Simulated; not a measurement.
**A Pb vacancy in rutile PbO2, 71 atoms, charge −4**

How high is the barrier for this jump? The start is relaxed, a band joins it to the far end, and PBEsol and HSE06 are the levels used.

Method: density functional theory, PAW datasets, plane waves.

## 1. The system as built

71 atoms (23 Pb, 48 O); a = 9.994 Å, b = 9.994 Å, c = 10.229 Å, α = 90.00°, β = 90.00°, γ = 90.00°. All atoms were shaken off their sites by about 0.02 Å along each axis. Defect site 1: (0.500, 0.500, 0.333).

The runs, in order: (2) PBEsol relaxation at the single k point (¼, ¼, ¼), on 1 × NVIDIA GB300 Max-Q with 8 threads of Arm Neoverse-V2; (3) HSE06 single point at the single k point (¼, ¼, ¼), on 1 × NVIDIA GB300 Max-Q with 8 threads of Arm Neoverse-V2; (4) PBEsol band at the single k point (¼, ¼, ¼), on 1 × NVIDIA GB300 Max-Q with 8 threads of Arm Neoverse-V2; (5) HSE06 single point at the single k point (¼, ¼, ¼), on 1 × NVIDIA GB300 Max-Q with 8 threads of Arm Neoverse-V2.

## 2. PBEsol relaxation in the fixed cell

in.yaml

```yaml
crystal:
  lattice:
    - [9.994454, 0.000000, 0.000000]
    - [0.000000, 9.994454, 0.000000]
    - [0.000000, 0.000000, 10.229409]
  atoms:
    - { symbol: Pb, position: [0.999629, 0.001438, 0.997824] }
    - { symbol: Pb, position: [0.999589, 0.997830, 0.330231] }
    - { symbol: Pb, position: [0.998664, 0.998485, 0.666515] }
    - { symbol: Pb, position: [0.996322, 0.497049, 0.998469] }
    - { symbol: Pb, position: [0.000165, 0.501884, 0.334017] }
    - { symbol: Pb, position: [0.994443, 0.500557, 0.667371] }
    - { symbol: Pb, position: [0.498341, 0.000112, 0.000271] }
    - { symbol: Pb, position: [0.495628, 0.000034, 0.333394] }
    - { symbol: Pb, position: [0.502937, 0.001216, 0.665092] }
    - { symbol: Pb, position: [0.498247, 0.501048, 0.999550] }
    - { symbol: Pb, position: [0.503007, 0.504490, 0.661421] }
    - { symbol: Pb, position: [0.248946, 0.248981, 0.166048] }
    - { symbol: Pb, position: [0.248930, 0.252660, 0.496186] }
    - { symbol: Pb, position: [0.250526, 0.249657, 0.835118] }
    - { symbol: Pb, position: [0.253817, 0.746628, 0.165171] }
    - { symbol: Pb, position: [0.249110, 0.750309, 0.497798] }
    - { symbol: Pb, position: [0.253387, 0.754818, 0.835692] }
    - { symbol: Pb, position: [0.749817, 0.246022, 0.167888] }
    - { symbol: Pb, position: [0.748874, 0.249438, 0.497924] }
    - { symbol: Pb, position: [0.752742, 0.248702, 0.835085] }
    - { symbol: Pb, position: [0.750784, 0.746217, 0.167805] }
    - { symbol: Pb, position: [0.751286, 0.748835, 0.501361] }
    - { symbol: Pb, position: [0.746969, 0.750642, 0.831145] }
    - { symbol: O, position: [0.152571, 0.152097, 0.002890] }
    - { symbol: O, position: [0.150468, 0.156858, 0.336005] }
    - { symbol: O, position: [0.152946, 0.154826, 0.665848] }
    - { symbol: O, position: [0.153332, 0.653385, 0.997392] }
    - { symbol: O, position: [0.155495, 0.652385, 0.333008] }
    - { symbol: O, position: [0.157642, 0.654476, 0.664683] }
    - { symbol: O, position: [0.652313, 0.149746, 0.998551] }
    - { symbol: O, position: [0.649567, 0.154670, 0.332367] }
    - { symbol: O, position: [0.655207, 0.151707, 0.667550] }
    - { symbol: O, position: [0.653987, 0.654803, 0.996645] }
    - { symbol: O, position: [0.654421, 0.654050, 0.332619] }
    - { symbol: O, position: [0.652139, 0.653276, 0.667353] }
    - { symbol: O, position: [0.347927, 0.341159, 0.001596] }
    - { symbol: O, position: [0.344868, 0.346635, 0.332092] }
    - { symbol: O, position: [0.342401, 0.347341, 0.665885] }
    - { symbol: O, position: [0.348749, 0.848015, 0.000749] }
    - { symbol: O, position: [0.348959, 0.845462, 0.333684] }
    - { symbol: O, position: [0.345704, 0.848992, 0.663119] }
    - { symbol: O, position: [0.843538, 0.347789, 0.998935] }
    - { symbol: O, position: [0.848373, 0.346919, 0.330471] }
    - { symbol: O, position: [0.848155, 0.347487, 0.665587] }
    - { symbol: O, position: [0.847352, 0.845531, 0.999552] }
    - { symbol: O, position: [0.846414, 0.847525, 0.334933] }
    - { symbol: O, position: [0.845284, 0.846795, 0.665000] }
    - { symbol: O, position: [0.098495, 0.406018, 0.165617] }
    - { symbol: O, position: [0.091191, 0.406270, 0.496322] }
    - { symbol: O, position: [0.097604, 0.398992, 0.833197] }
    - { symbol: O, position: [0.096432, 0.904835, 0.171288] }
    - { symbol: O, position: [0.093053, 0.904376, 0.499618] }
    - { symbol: O, position: [0.095101, 0.902413, 0.835240] }
    - { symbol: O, position: [0.594434, 0.404607, 0.165952] }
    - { symbol: O, position: [0.598728, 0.402697, 0.500049] }
    - { symbol: O, position: [0.598286, 0.403018, 0.832080] }
    - { symbol: O, position: [0.597489, 0.907654, 0.164792] }
    - { symbol: O, position: [0.594190, 0.902730, 0.500767] }
    - { symbol: O, position: [0.594185, 0.901368, 0.831852] }
    - { symbol: O, position: [0.404625, 0.095328, 0.164750] }
    - { symbol: O, position: [0.402769, 0.095160, 0.498273] }
    - { symbol: O, position: [0.404411, 0.095952, 0.831421] }
    - { symbol: O, position: [0.405856, 0.594818, 0.166105] }
    - { symbol: O, position: [0.406406, 0.596245, 0.501211] }
    - { symbol: O, position: [0.401322, 0.598107, 0.829824] }
    - { symbol: O, position: [0.908967, 0.096059, 0.165148] }
    - { symbol: O, position: [0.900688, 0.095053, 0.499651] }
    - { symbol: O, position: [0.903303, 0.095450, 0.835230] }
    - { symbol: O, position: [0.905444, 0.595501, 0.163869] }
    - { symbol: O, position: [0.904633, 0.596517, 0.499483] }
    - { symbol: O, position: [0.903612, 0.594846, 0.833767] }
  symmetry: { detect: false }
kpoints:
  mp_grid: { grid: [1, 1, 1], shift: [0.25, 0.25, 0.25] }
hamiltonian:
  xc: pbesol
total_charge: -4
scf:
  occupations: { method: fermi_dirac, width: 0.01 }
relax:
  f_tol: 0.03
  max_steps: 80
  escape_saddle: false
  adjacent_minimum: "off"
output:
  forces: true
  eigenvalues: true
  populations: true
  charged_corrections: { epsilon: 25 }
```

On the command line:

```sh
> dft run in.yaml --threads 8 --pin off --max-ram 118750MiB --runs-dir r --events-out ev --progress --plain --backend cuda --devices 0,
```

Only the run's report was kept, not its log:

| item | value |
| --- | --- |
| plane waves | 19943 |
| k points | 1 |
| bands | 378 |
| electrons | 614 |
| SCF iterations of the last step | 11 |
| free energy (eV) | -297184.6368 |
| E at zero smearing (eV) | -297184.6368 |
| Fermi energy (eV) | 7.747 |
| largest force (eV/Å) | 0.035 on atom 11 |
| monopole term (eV) | 1.298 |

It took 8.5 s on 1 × NVIDIA GB300 Max-Q with 8 threads of Arm Neoverse-V2, shared host; peak host memory 1.9 GiB.

The walk:

| accepted step | energy change (eV) | largest force component (eV/Å) | SCF cycles |
| --- | --- | --- | --- |
| 1 | 0.000 | 1.403 | 11 |
| 2 | -1.201 | 0.429 | 10 |
| 3 | -1.348 | 0.099 | 15 |
| 4 | -1.353 | 0.023 | 11 |

Largest shifts, less the median shift:

| atom | shift (Å) | dx | dy | dz |
| --- | --- | --- | --- | --- |
| O29 | 0.145 | -0.130 | 0.045 | 0.044 |
| O31 | 0.143 | 0.102 | -0.100 | 0.000 |
| O28 | 0.140 | -0.114 | 0.080 | -0.004 |
| O40 | 0.139 | -0.103 | 0.092 | -0.009 |
| O42 | 0.132 | 0.106 | -0.075 | -0.027 |
| O39 | 0.122 | -0.092 | 0.067 | -0.045 |
| O43 | 0.101 | 0.059 | -0.079 | 0.021 |
| O63 | 0.097 | -0.053 | 0.051 | -0.063 |

Neighbours of the vacant site, before and after:

| atom | before (Å) | after (Å) | own shift (Å) |
| --- | --- | --- | --- |
| O37 | 2.180 | 2.227 | 0.050 |
| O34 | 2.180 | 2.228 | 0.048 |
| O64 | 2.179 | 2.251 | 0.080 |
| O55 | 2.197 | 2.259 | 0.068 |
| O63 | 2.170 | 2.262 | 0.093 |
| O54 | 2.175 | 2.268 | 0.096 |
| Pb11 | 3.357 | 3.327 | 0.069 |
| Pb10 | 3.414 | 3.340 | 0.078 |

Spacing of the frontier levels at the single k point (¼, ¼, ¼): 0.40 eV (7.547 to 7.947 eV).

## 3. HSE06 on the final geometry

in.yaml

```yaml
crystal:
  lattice:
    - [9.994454, 0.000000, 0.000000]
    - [0.000000, 9.994454, 0.000000]
    - [0.000000, 0.000000, 10.229409]
  atoms:
    - { symbol: Pb, position: [0.000252, 0.999878, 0.000427] }
    - { symbol: Pb, position: [0.000440, 0.999617, 0.332683] }
    - { symbol: Pb, position: [0.999977, 0.999529, 0.664922] }
    - { symbol: Pb, position: [0.999602, 0.500319, 0.998880] }
    - { symbol: Pb, position: [0.999507, 0.500161, 0.332726] }
    - { symbol: Pb, position: [0.999578, 0.499981, 0.666521] }
    - { symbol: Pb, position: [0.499638, 0.000176, 0.998888] }
    - { symbol: Pb, position: [0.499416, 0.000067, 0.332713] }
    - { symbol: Pb, position: [0.499479, 0.000031, 0.666536] }
    - { symbol: Pb, position: [0.500617, 0.500249, 0.006803] }
    - { symbol: Pb, position: [0.499507, 0.499295, 0.658580] }
    - { symbol: Pb, position: [0.253665, 0.254335, 0.169288] }
    - { symbol: Pb, position: [0.252959, 0.253545, 0.496945] }
    - { symbol: Pb, position: [0.248664, 0.249156, 0.833168] }
    - { symbol: Pb, position: [0.254198, 0.745726, 0.165375] }
    - { symbol: Pb, position: [0.253751, 0.745381, 0.500142] }
    - { symbol: Pb, position: [0.252051, 0.747848, 0.832683] }
    - { symbol: Pb, position: [0.746366, 0.253565, 0.165394] }
    - { symbol: Pb, position: [0.745984, 0.253179, 0.500110] }
    - { symbol: Pb, position: [0.748217, 0.251621, 0.832720] }
    - { symbol: Pb, position: [0.746348, 0.746974, 0.168521] }
    - { symbol: Pb, position: [0.745716, 0.746309, 0.496184] }
    - { symbol: Pb, position: [0.750556, 0.751049, 0.832339] }
    - { symbol: O, position: [0.154343, 0.154324, 0.002397] }
    - { symbol: O, position: [0.150465, 0.149802, 0.332963] }
    - { symbol: O, position: [0.154029, 0.153891, 0.664144] }
    - { symbol: O, position: [0.146860, 0.658139, 0.996391] }
    - { symbol: O, position: [0.144716, 0.660497, 0.332726] }
    - { symbol: O, position: [0.145215, 0.659055, 0.669107] }
    - { symbol: O, position: [0.658387, 0.146432, 0.996442] }
    - { symbol: O, position: [0.660438, 0.144746, 0.332510] }
    - { symbol: O, position: [0.659701, 0.144508, 0.669257] }
    - { symbol: O, position: [0.655816, 0.655674, 0.997553] }
    - { symbol: O, position: [0.657443, 0.657759, 0.331900] }
    - { symbol: O, position: [0.655178, 0.655011, 0.667312] }
    - { symbol: O, position: [0.344728, 0.344718, 0.998055] }
    - { symbol: O, position: [0.342007, 0.342842, 0.333557] }
    - { symbol: O, position: [0.343719, 0.344298, 0.667971] }
    - { symbol: O, position: [0.340213, 0.854751, 0.996461] }
    - { symbol: O, position: [0.339250, 0.854781, 0.332902] }
    - { symbol: O, position: [0.341533, 0.853124, 0.668940] }
    - { symbol: O, position: [0.854730, 0.340389, 0.996397] }
    - { symbol: O, position: [0.854923, 0.339086, 0.332629] }
    - { symbol: O, position: [0.853127, 0.341589, 0.669020] }
    - { symbol: O, position: [0.845749, 0.845965, 0.001338] }
    - { symbol: O, position: [0.849741, 0.850197, 0.332510] }
    - { symbol: O, position: [0.845316, 0.845537, 0.663226] }
    - { symbol: O, position: [0.097335, 0.407075, 0.165119] }
    - { symbol: O, position: [0.096125, 0.405946, 0.500351] }
    - { symbol: O, position: [0.099191, 0.406575, 0.832878] }
    - { symbol: O, position: [0.098385, 0.901498, 0.164402] }
    - { symbol: O, position: [0.098248, 0.901282, 0.501128] }
    - { symbol: O, position: [0.095552, 0.904027, 0.832737] }
    - { symbol: O, position: [0.600438, 0.400575, 0.159839] }
    - { symbol: O, position: [0.598995, 0.399100, 0.505693] }
    - { symbol: O, position: [0.595124, 0.404517, 0.832642] }
    - { symbol: O, position: [0.593533, 0.903400, 0.164953] }
    - { symbol: O, position: [0.593017, 0.902556, 0.500219] }
    - { symbol: O, position: [0.592545, 0.899964, 0.832830] }
    - { symbol: O, position: [0.406713, 0.098112, 0.165121] }
    - { symbol: O, position: [0.406264, 0.097471, 0.500451] }
    - { symbol: O, position: [0.406296, 0.099745, 0.832770] }
    - { symbol: O, position: [0.401197, 0.599957, 0.160049] }
    - { symbol: O, position: [0.400072, 0.598822, 0.505344] }
    - { symbol: O, position: [0.405168, 0.594861, 0.832722] }
    - { symbol: O, position: [0.902063, 0.098159, 0.164324] }
    - { symbol: O, position: [0.901932, 0.097995, 0.500982] }
    - { symbol: O, position: [0.904387, 0.095515, 0.832647] }
    - { symbol: O, position: [0.902833, 0.594125, 0.164961] }
    - { symbol: O, position: [0.901670, 0.593234, 0.500216] }
    - { symbol: O, position: [0.899996, 0.593382, 0.832765] }
  symmetry: { detect: false }
kpoints:
  mp_grid: { grid: [1, 1, 1], shift: [0.25, 0.25, 0.25] }
hamiltonian:
  xc: hse06
total_charge: -4
scf:
  occupations: { method: fermi_dirac, width: 0.01 }
output:
  forces: true
  eigenvalues: true
  populations: true
  charged_corrections: { epsilon: 25 }
  eigenstates: { kpoints: [[0.25, 0.25, 0.25]], e_range: [-6.0, 6.0], localisation: true }
```

On the command line:

```sh
> dft run in.yaml --threads 8 --pin off --max-ram 118750MiB --runs-dir r --events-out ev --progress --plain --backend cuda --devices 0,
```

Only the run's report was kept, not its log:

| item | value |
| --- | --- |
| plane waves | 19943 |
| k points | 1 |
| bands | 378 |
| electrons | 614 |
| SCF iterations | 28 |
| outer exchange loops | 2 |
| free energy (eV) | -301049.2803 |
| E at zero smearing (eV) | -301049.2803 |
| Fermi energy (eV) | 7.296 |
| largest force (eV/Å) | 0.623 on atom 37 |
| monopole term (eV) | 1.298 |

Wall time 32 s (1 × NVIDIA GB300 Max-Q with 8 threads of Arm Neoverse-V2, shared host); peak host memory 3.8 GiB.

The program warns that the k points sampled are too few to trust the gap.

Top filled level 6.618 eV, lowest empty level 7.975 eV: 1.36 eV apart at the single k point (¼, ¼, ¼).

The states next to the gap (eigenstates.tsv), from the top filled level:

| level (eV) | spin | filling | atoms sharing it | main element | its share | largest atom |
| --- | --- | --- | --- | --- | --- | --- |
| -0.28 | both | 2.00 | 15.6 | O | 0.94 | O63 (0.11) |
| -0.23 | both | 2.00 | 15.2 | O | 0.94 | O63 (0.14) |
| -0.22 | both | 2.00 | 6.0 | O | 0.97 | O55 (0.26) |
| -0.14 | both | 2.00 | 18.6 | O | 0.93 | O55 (0.11) |
| -0.13 | both | 2.00 | 14.2 | O | 0.93 | O37 (0.14) |
| -0.12 | both | 2.00 | 8.1 | O | 0.97 | O54 (0.21) |
| 0.00 | both | 2.00 | 7.7 | O | 0.95 | O54 (0.19) |
| 1.36 | both | 0.00 | 55.7 | O | 0.69 | – |

The largest force by HSE06 is 0.62 eV/Å, on O37: the geometry is not this level's minimum.

## 4. Nudged elastic band for the jump

in.yaml, as its differences from that of step 3:

```diff
@@ -81,3 +81,3 @@
 hamiltonian:
-  xc: hse06
+  xc: pbesol
 total_charge: -4
@@ -85,7 +85,78 @@
   occupations: { method: fermi_dirac, width: 0.01 }
-output:
-  forces: true
-  eigenvalues: true
-  populations: true
-  charged_corrections: { epsilon: 25 }
-  eigenstates: { kpoints: [[0.25, 0.25, 0.25]], e_range: [-6.0, 6.0], localisation: true }
+neb:
+  images: 5
+  f_tol: 0.06
+  max_iterations: 90
+  relax_end_points: true
+  final_atoms:
+    - { symbol: Pb, position: [0.000252, 0.999878, 0.000427] }
+    - { symbol: Pb, position: [0.000440, 0.999617, 0.332683] }
+    - { symbol: Pb, position: [0.999977, 0.999529, 0.664922] }
+    - { symbol: Pb, position: [0.999602, 0.500319, 0.998880] }
+    - { symbol: Pb, position: [0.999507, 0.500161, 0.332726] }
+    - { symbol: Pb, position: [0.999578, 0.499981, 0.666521] }
+    - { symbol: Pb, position: [0.499638, 0.000176, 0.998888] }
+    - { symbol: Pb, position: [0.499416, 0.000067, 0.332713] }
+    - { symbol: Pb, position: [0.499479, 0.000031, 0.666536] }
+    - { symbol: Pb, position: [0.500617, 0.500249, 0.006803] }
+    - { symbol: Pb, position: [0.500000, 0.500000, 0.333330] }
+    - { symbol: Pb, position: [0.253665, 0.254335, 0.169288] }
+    - { symbol: Pb, position: [0.252959, 0.253545, 0.496945] }
+    - { symbol: Pb, position: [0.248664, 0.249156, 0.833168] }
+    - { symbol: Pb, position: [0.254198, 0.745726, 0.165375] }
+    - { symbol: Pb, position: [0.253751, 0.745381, 0.500142] }
+    - { symbol: Pb, position: [0.252051, 0.747848, 0.832683] }
+    - { symbol: Pb, position: [0.746366, 0.253565, 0.165394] }
+    - { symbol: Pb, position: [0.745984, 0.253179, 0.500110] }
+    - { symbol: Pb, position: [0.748217, 0.251621, 0.832720] }
+    - { symbol: Pb, position: [0.746348, 0.746974, 0.168521] }
+    - { symbol: Pb, position: [0.745716, 0.746309, 0.496184] }
+    - { symbol: Pb, position: [0.750556, 0.751049, 0.832339] }
+    - { symbol: O, position: [0.154343, 0.154324, 0.002397] }
+    - { symbol: O, position: [0.150465, 0.149802, 0.332963] }
+    - { symbol: O, position: [0.154029, 0.153891, 0.664144] }
+    - { symbol: O, position: [0.146860, 0.658139, 0.996391] }
+    - { symbol: O, position: [0.144716, 0.660497, 0.332726] }
+    - { symbol: O, position: [0.145215, 0.659055, 0.669107] }
+    - { symbol: O, position: [0.658387, 0.146432, 0.996442] }
+    - { symbol: O, position: [0.660438, 0.144746, 0.332510] }
+    - { symbol: O, position: [0.659701, 0.144508, 0.669257] }
+    - { symbol: O, position: [0.655816, 0.655674, 0.997553] }
+    - { symbol: O, position: [0.657443, 0.657759, 0.331900] }
+    - { symbol: O, position: [0.655178, 0.655011, 0.667312] }
+    - { symbol: O, position: [0.344728, 0.344718, 0.998055] }
+    - { symbol: O, position: [0.342007, 0.342842, 0.333557] }
+    - { symbol: O, position: [0.343719, 0.344298, 0.667971] }
+    - { symbol: O, position: [0.340213, 0.854751, 0.996461] }
+    - { symbol: O, position: [0.339250, 0.854781, 0.332902] }
+    - { symbol: O, position: [0.341533, 0.853124, 0.668940] }
+    - { symbol: O, position: [0.854730, 0.340389, 0.996397] }
+    - { symbol: O, position: [0.854923, 0.339086, 0.332629] }
+    - { symbol: O, position: [0.853127, 0.341589, 0.669020] }
+    - { symbol: O, position: [0.845749, 0.845965, 0.001338] }
+    - { symbol: O, position: [0.849741, 0.850197, 0.332510] }
+    - { symbol: O, position: [0.845316, 0.845537, 0.663226] }
+    - { symbol: O, position: [0.097335, 0.407075, 0.165119] }
+    - { symbol: O, position: [0.096125, 0.405946, 0.500351] }
+    - { symbol: O, position: [0.099191, 0.406575, 0.832878] }
+    - { symbol: O, position: [0.098385, 0.901498, 0.164402] }
+    - { symbol: O, position: [0.098248, 0.901282, 0.501128] }
+    - { symbol: O, position: [0.095552, 0.904027, 0.832737] }
+    - { symbol: O, position: [0.600438, 0.400575, 0.159839] }
+    - { symbol: O, position: [0.598995, 0.399100, 0.505693] }
+    - { symbol: O, position: [0.595124, 0.404517, 0.832642] }
+    - { symbol: O, position: [0.593533, 0.903400, 0.164953] }
+    - { symbol: O, position: [0.593017, 0.902556, 0.500219] }
+    - { symbol: O, position: [0.592545, 0.899964, 0.832830] }
+    - { symbol: O, position: [0.406713, 0.098112, 0.165121] }
+    - { symbol: O, position: [0.406264, 0.097471, 0.500451] }
+    - { symbol: O, position: [0.406296, 0.099745, 0.832770] }
+    - { symbol: O, position: [0.401197, 0.599957, 0.160049] }
+    - { symbol: O, position: [0.400072, 0.598822, 0.505344] }
+    - { symbol: O, position: [0.405168, 0.594861, 0.832722] }
+    - { symbol: O, position: [0.902063, 0.098159, 0.164324] }
+    - { symbol: O, position: [0.901932, 0.097995, 0.500982] }
+    - { symbol: O, position: [0.904387, 0.095515, 0.832647] }
+    - { symbol: O, position: [0.902833, 0.594125, 0.164961] }
+    - { symbol: O, position: [0.901670, 0.593234, 0.500216] }
+    - { symbol: O, position: [0.899996, 0.593382, 0.832765] }
```

On the command line:

```sh
> dft run in.yaml --threads 8 --pin off --max-ram 118750MiB --runs-dir r --events-out ev --progress --plain --backend cuda --devices 0,
```

From the report of the run (the log itself wasn't saved):

| item | value |
| --- | --- |
| plane waves | 19943 |
| k points | 1 |
| bands | 378 |
| electrons | 614 |
| SCF iterations of the last step | 11 |
| free energy (eV) | -297182.3082 |
| E at zero smearing (eV) | -297182.3082 |
| Fermi energy (eV) | 7.867 |
| largest force (eV/Å) | 0.055 on atom 37 |

Run time: 3.7 min. Hardware: 1 × NVIDIA GB300 Max-Q with 8 threads of Arm Neoverse-V2, shared host; peak host memory 2.6 GiB.

The converged band, image by image:

| image | path (Å) | energy (eV) | Pb11: x | y | z (Å) |
| --- | --- | --- | --- | --- | --- |
| 0 | 0.00 | 0.000 | 4.992 | 4.991 | 6.738 |
| 1 | 0.96 | 0.068 | 4.946 | 4.995 | 6.681 |
| 2 | 1.93 | 1.140 | 4.739 | 4.966 | 6.224 |
| 3 | 2.89 | 2.330 | 4.490 | 4.675 | 5.418 |
| 4 | 3.99 | 2.071 | 4.834 | 4.785 | 4.500 |
| 5 | 5.09 | 0.223 | 4.990 | 4.931 | 3.689 |
| 6 | 6.19 | 0.000 | 5.000 | 5.001 | 3.481 |

At the highest image the nearest atoms to Pb11 are O55 at 1.98 Å, O64 at 1.99 Å, O38 at 2.14 Å, O37 at 2.31 Å, O35 at 3.04 Å.

The barrier read from these images is 2.33 eV, at the single k point (¼, ¼, ¼) in a cell of 71 atoms; the order of the top was left open. The log doubts the barrier: the images may stand on different electronic states.

[end of part 1 of 2]
